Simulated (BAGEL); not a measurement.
# GeSiH4O2 (SMILES [OH][Ge][O][SiH3]): a chain of runs

Wanted: the energy (HF/cc-pVDZ), then the energy (NEVPT2(2,2)/cc-pVDZ) of GeSiH4O2. 

Program for the calculation: BAGEL 1.2.2.

1 further run of the same task is left out (set aside as unsound or not needed).

### 1 Starting point

The species is GeSiH4O2 (8 atoms), meant as a singlet with charge 0. SMILES: `[OH][Ge][O][SiH3]`. One bond was lengthened or shortened from a relaxed shape.

Bond lengths: O1–Ge2 2.041 Å, Ge2–O3 1.800 Å, O3–Si4 1.640 Å, O1–H5 0.964 Å, Si4–H6 1.486 Å, Si4–H7 1.490 Å, Si4–H8 1.486 Å. Angles: O1–Ge2–O3 96.3°, Ge2–O3–Si4 137.6°, Ge2–O1–H5 112.5°, O3–Si4–H6 109.6°, O3–Si4–H7 110.8°, O3–Si4–H8 109.6°, H6–Si4–H7 108.8°, H6–Si4–H8 109.2°, H7–Si4–H8 108.8°.

### 2 A single-point energy at HF/cc-pVDZ (density fitting with svp-jkfit) (run 1)

File input.json:

```json
{ "bagel" : [

{
  "title" : "molecule",
  "basis" : "cc-pvdz.json",
  "df_basis" : "svp-jkfit",
  "angstrom" : false,
  "geometry" : [
    { "atom" : "O", "xyz" : [     2.60409551,     5.18865693,     0.48970552 ] },
    { "atom" : "Ge", "xyz" : [     3.06872625,     1.70566680,    -1.09868677 ] },
    { "atom" : "O", "xyz" : [     0.15930391,     0.37832317,     0.05858151 ] },
    { "atom" : "Si", "xyz" : [    -1.35134315,    -2.32266238,    -0.10695850 ] },
    { "atom" : "H", "xyz" : [     1.04903988,     5.32471721,     1.42908837 ] },
    { "atom" : "H", "xyz" : [    -3.86637965,    -1.92374119,    -1.28973808 ] },
    { "atom" : "H", "xyz" : [     0.09184069,    -4.18517645,    -1.64916399 ] },
    { "atom" : "H", "xyz" : [    -1.70226529,    -3.36522428,     2.47610814 ] }
  ]
},

{ "title" : "hf" },

{ "title" : "print", "file" : "orbitals.molden", "orbitals" : true }

]}
```

The basis set cc-pVDZ is read from a file made from the Basis Set Exchange's data (not shown).

On the command line:

```console
$ BAGEL_NUM_THREADS=1 BAGEL input.json > input.out
```

The program printed:

```text
* using 1 threads per process

  ===============================================================
  ===============================================================

  *** Geometry ***

  { "atom" : "O", "xyz" : [      2.604096,      5.188657,      0.489706 ] },
  { "atom" : "Ge", "xyz" : [      3.068726,      1.705667,     -1.098687 ] },
  { "atom" : "O", "xyz" : [      0.159304,      0.378323,      0.058582 ] },
  { "atom" : "Si", "xyz" : [     -1.351343,     -2.322662,     -0.106958 ] },
  { "atom" : "H", "xyz" : [      1.049040,      5.324717,      1.429088 ] },
  { "atom" : "H", "xyz" : [     -3.866380,     -1.923741,     -1.289738 ] },
  { "atom" : "H", "xyz" : [      0.091841,     -4.185176,     -1.649164 ] },
  { "atom" : "H", "xyz" : [     -1.702265,     -3.365224,      2.476108 ] },

  Number of auxiliary basis functions:      620

  Since a DF basis is specified, we compute 2- and 3-index integrals:
    o Being stored without compression. Storage requirement is 0.043 GB

  Number of basis functions:       93
  Number of electrons      :       66

    * METHOD: MOLECULE                             0.47

  *** RHF ***

  === Nuclear Repulsion ===
   327.2424837863

      * DIIS with orbital gradients will be used.

  === RHF iteration (cc-pvdz.json) ===
      0      -2515.95717272          0.01933551           0.20
      1      -2516.08874063          0.01954759           0.19
      2      -2516.38082335          0.00170258           0.19
      3      -2516.38431930          0.00059438           0.19
      4      -2516.38474515          0.00024806           0.19
      5      -2516.38484499          0.00008546           0.19
      6      -2516.38486721          0.00003255           0.19
      7      -2516.38487103          0.00000845           0.19
      8      -2516.38487124          0.00000428           0.20
      9      -2516.38487126          0.00000171           0.23
     10      -2516.38487126          0.00000049           0.22
     11      -2516.38487127          0.00000026           0.19
     12      -2516.38487127          0.00000006           0.19
     13      -2516.38487127          0.00000002           0.19
     14      -2516.38487127          0.00000001           0.19
    * SCF iteration converged.

    * Permanent dipole moment:
           (    0.052522,     0.914930,     0.317748) a.u.

    * METHOD: HF                                   3.31

    * METHOD: PRINT                                0.02

  ===============================================================
```

It took 4.2 s on 1 thread of Arm Neoverse V1, shared host; peak memory 0.18 GiB.

### 3 A single-point energy at NEVPT2(2,2)/cc-pVDZ (density fitting with svp-jkfit) (run 2)

File nevpt2.json:

```json
{ "bagel" : [

{
  "title" : "molecule",
  "basis" : "cc-pvdz.json",
  "df_basis" : "svp-jkfit",
  "angstrom" : false,
  "geometry" : [
    { "atom" : "O", "xyz" : [  2.60409551,  5.18865693,  0.48970552 ] },
    { "atom" : "Ge", "xyz" : [  3.06872625,  1.70566680, -1.09868677 ] },
    { "atom" : "O", "xyz" : [  0.15930391,  0.37832317,  0.05858151 ] },
    { "atom" : "Si", "xyz" : [ -1.35134315, -2.32266238, -0.10695850 ] },
    { "atom" : "H", "xyz" : [  1.04903988,  5.32471721,  1.42908837 ] },
    { "atom" : "H", "xyz" : [ -3.86637965, -1.92374119, -1.28973808 ] },
    { "atom" : "H", "xyz" : [  0.09184069, -4.18517645, -1.64916399 ] },
    { "atom" : "H", "xyz" : [ -1.70226529, -3.36522428,  2.47610814 ] }
  ]
},
{
  "title" : "hf"
},
{
  "title" : "nevpt2",
  "nstate" : 1,
  "nact" : 2,
  "nclosed" : 32,
  "active" : [23, 36],
  "maxiter" : 200,
  "natocc" : true,
  "ncore" : 16
},
{
  "title" : "print",
  "file" : "orbitals.molden",
  "orbitals" : true
}

]}
```

The basis set cc-pVDZ is read from a file made from the Basis Set Exchange's data (not shown).

On the command line:

```console
$ BAGEL_NUM_THREADS=1 BAGEL nevpt2.json > nevpt2.out
```

The program printed:

```text
* using 1 threads per process

  ===============================================================
  ===============================================================

  *** Geometry ***

  { "atom" : "O", "xyz" : [      2.604096,      5.188657,      0.489706 ] },
  { "atom" : "Ge", "xyz" : [      3.068726,      1.705667,     -1.098687 ] },
  { "atom" : "O", "xyz" : [      0.159304,      0.378323,      0.058582 ] },
  { "atom" : "Si", "xyz" : [     -1.351343,     -2.322662,     -0.106958 ] },
  { "atom" : "H", "xyz" : [      1.049040,      5.324717,      1.429088 ] },
  { "atom" : "H", "xyz" : [     -3.866380,     -1.923741,     -1.289738 ] },
  { "atom" : "H", "xyz" : [      0.091841,     -4.185176,     -1.649164 ] },
  { "atom" : "H", "xyz" : [     -1.702265,     -3.365224,      2.476108 ] },

  Number of auxiliary basis functions:      620

  Since a DF basis is specified, we compute 2- and 3-index integrals:
    o Being stored without compression. Storage requirement is 0.043 GB

  Number of basis functions:       93
  Number of electrons      :       66

    * METHOD: MOLECULE                             0.48

  *** RHF ***

  === Nuclear Repulsion ===
   327.2424837863

      * DIIS with orbital gradients will be used.

  === RHF iteration (cc-pvdz.json) ===
      0      -2515.95717272          0.01933551           0.20
      1      -2516.08874063          0.01954759           0.19
      2      -2516.38082335          0.00170258           0.19
      3      -2516.38431930          0.00059438           0.19
      4      -2516.38474515          0.00024806           0.19
      5      -2516.38484499          0.00008546           0.19
      6      -2516.38486721          0.00003255           0.19
      7      -2516.38487103          0.00000845           0.19
      8      -2516.38487124          0.00000428           0.19
      9      -2516.38487126          0.00000171           0.19
     10      -2516.38487126          0.00000049           0.19
     11      -2516.38487127          0.00000026           0.19
     12      -2516.38487127          0.00000006           0.19
     13      -2516.38487127          0.00000002           0.19
     14      -2516.38487127          0.00000001           0.19
    * SCF iteration converged.

    * Permanent dipole moment:
           (    0.052522,     0.914930,     0.317748) a.u.

    * METHOD: HF                                   3.22

    * freezing 16 orbitals
  ---------------------------
      CASSCF calculation
  ---------------------------

    ==== Active orbitals : =====
         Orbital 23
         Orbital 36
    ============================

    * nstate   :      1
    * nclosed  :     32
    * nact     :      2
    * nvirt    :     59
  === CASSCF iteration (cc-pvdz.json) ===

    * Using the second-order algorithm

      0  0     -2516.38497123     2.69e-05      0.05

      1  0     -2516.38761137     3.91e-04      0.71

      2  0     -2516.39968745     7.03e-04      0.98

      3  0     -2516.40439705     4.72e-04      1.06

      4  0     -2516.40633610     4.73e-04      1.10

      5  0     -2516.40660338     3.40e-04      1.16

      6  0     -2516.40665728     2.10e-04      1.14

      7  0     -2516.40667203     1.20e-04      1.20

      8  0     -2516.40667636     6.63e-05      1.18

      9  0     -2516.40667764     3.62e-05      1.20

     10  0     -2516.40667802     1.98e-05      1.18

     11  0     -2516.40667813     1.07e-05      1.21

     12  0     -2516.40667816     5.84e-06      1.17

     13  0     -2516.40667817     3.18e-06      1.20

     14  0     -2516.40667817     1.73e-06      1.20

     15  0     -2516.40667817     9.39e-07      1.20

     16  0     -2516.40667817     5.10e-07      1.12

     17  0     -2516.40667817     2.77e-07      1.10

     18  0     -2516.40667817     1.51e-07      1.08

     19  0     -2516.40667817     8.19e-08      1.04

     20  0     -2516.40667818     4.45e-08      0.96

     21  0     -2516.40667818     2.42e-08      0.95

     22  0     -2516.40667818     1.32e-08      0.89

     23  0     -2516.40667817     7.14e-09      0.87

    * Second-order optimization converged. *

     guess   0:   closed 1.                   open ..

  === FCI iteration ===

      0  0     -2516.38404474     8.89e-02      0.00
      1  0     -2516.40653323     5.55e-03      0.00
      2  0 *   -2516.40667818     6.39e-16      0.00

     * ci vector, state   0, <S^2> = 0.0000
       2.     0.9919828926
       .2    -0.1263722310

  === DF-NEVPT2 calculation ===

    * 3-index integral transformation done
    * assembly done

      NEVPT2 correlation energy:   -0.5502632134      0.26

          (+0)     -0.4481367131
          (+0)'    -0.0475207048
          (+1)     -0.0113136063
          (+1)'     0.0000000000
          (+2)     -0.0007811849
          (-1)     -0.0379243850
          (-1)'     0.0000000000
          (-2)     -0.0045866193

      NEVPT2 total energy:       -2516.9569413884

    * METHOD: NEVPT2                              25.93

    * METHOD: PRINT                                0.02

  ===============================================================
```

Wall time 30 s (1 thread of Arm Neoverse V1, shared host); peak memory 0.18 GiB.

### 4 Summary of results

```
                                quantity           value
         run 1, HF/cc-pVDZ: total energy  -2516.38487 Eh
        run 1, HF/cc-pVDZ: dipole moment          2.47 D
          run 1, HF/cc-pVDZ: HOMO energy       -10.62 eV
          run 1, HF/cc-pVDZ: LUMO energy         0.81 eV
        run 1, HF/cc-pVDZ: HOMO–LUMO gap        11.44 eV
run 2, NEVPT2(2,2)/cc-pVDZ: total energy  -2516.95694 Eh
```
